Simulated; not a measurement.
# MoS3: the cost of one run

Program: an electronic-structure code. Level of theory: DFT PBE, scalar-relativistic, plane waves, PAW. These are calculated values, not measurements.

The COD entry's cell or inner coordinates are ideal or old and differ from later refinements, so a difference from it is no clean test against experiment.

**1. The starting structure**

Symmetry: P6_3/mmc, No. 194, hexagonal system. Conventional cell: a = 4.920 Å, b = 4.920 Å, c = 8.595 Å, α = 90.00°, β = 90.00°, γ = 120.00°. Mo (site symmetry -6m2) is surrounded by 11 S at 2.84 to 3.18 Å. Around S (site symmetry -6m2) lie 3 Mo at 2.84 Å. Around S (site symmetry 3m) lie 4 Mo at 2.86 to 3.18 Å and 1 S at 2.87 Å.

As a file:

```
CELL_PARAMETERS angstrom
4.92003 0.00000 0.00000
-2.46002 4.26088 0.00000
0.00000 0.00000 8.59542
ATOMIC_POSITIONS crystal
Mo 0.33333 0.66667 0.25000
Mo 0.66667 0.33333 0.75000
S 0.00000 0.00000 0.25000
S 0.00000 0.00000 0.75000
S 0.33333 0.66667 0.58330
S 0.66667 0.33333 0.08330
S 0.33333 0.66667 0.91670
S 0.66667 0.33333 0.41670
```

This is candidate A: Na3As type (P6_3/mmc, No. 194).

(A quick probe on a coarse mesh, which set the mesh and smearing, is not shown.)

**3. A loose first relaxation (candidate A)**

input.yaml reads:

```yaml
crystal:
  lattice:
    - [4.9200347514, 0.0, 0.0]
    - [-2.4600173757, 4.2608750822, 0.0]
    - [0.0, 0.0, 8.5954221968]
  atoms:
    - { symbol: Mo, position: [0.3333333333, 0.6666666667, 0.25], spin: 1.62 }
    - { symbol: Mo, position: [0.6666666667, 0.3333333333, 0.75], spin: 1.62 }
    - { symbol: S, position: [0.0, 0.0, 0.25], spin: -0.2 }
    - { symbol: S, position: [0.0, 0.0, 0.75], spin: -0.2 }
    - { symbol: S, position: [0.3333333333, 0.6666666667, 0.5833], spin: -0.36 }
    - { symbol: S, position: [0.6666666667, 0.3333333333, 0.0833], spin: -0.36 }
    - { symbol: S, position: [0.3333333333, 0.6666666667, 0.9167], spin: -0.36 }
    - { symbol: S, position: [0.6666666667, 0.3333333333, 0.4167], spin: -0.36 }
basis:
  ecutwfc: 420
kpoints:
  mp_grid: { grid: [6, 6, 2] }
hamiltonian:
  xc: pbe
scf:
  occupations: { method: gaussian, width: 0.1 }
  lower_state_search: "off"
output:
  forces: true
  stress: true
  eigenvalues: true
  populations: true
magnetization:
  spin_polarized: true
relax:
  adjacent_minimum: "off"
  f_tol: 0.04
  max_steps: 70
  cell: { stress_tol: 0.4 }
```

Run with:

```bash
dft run input.yaml --threads 1 --pin off --max-ram 2560MiB --backend cpu --events-out ev --progress --plain --runs-dir out
```

What time and memory should one allow on 1 thread of Intel Xeon Platinum 8488C (Sapphire Rapids), shared host?

About 1.8 min, with a peak of 0.59 GiB.
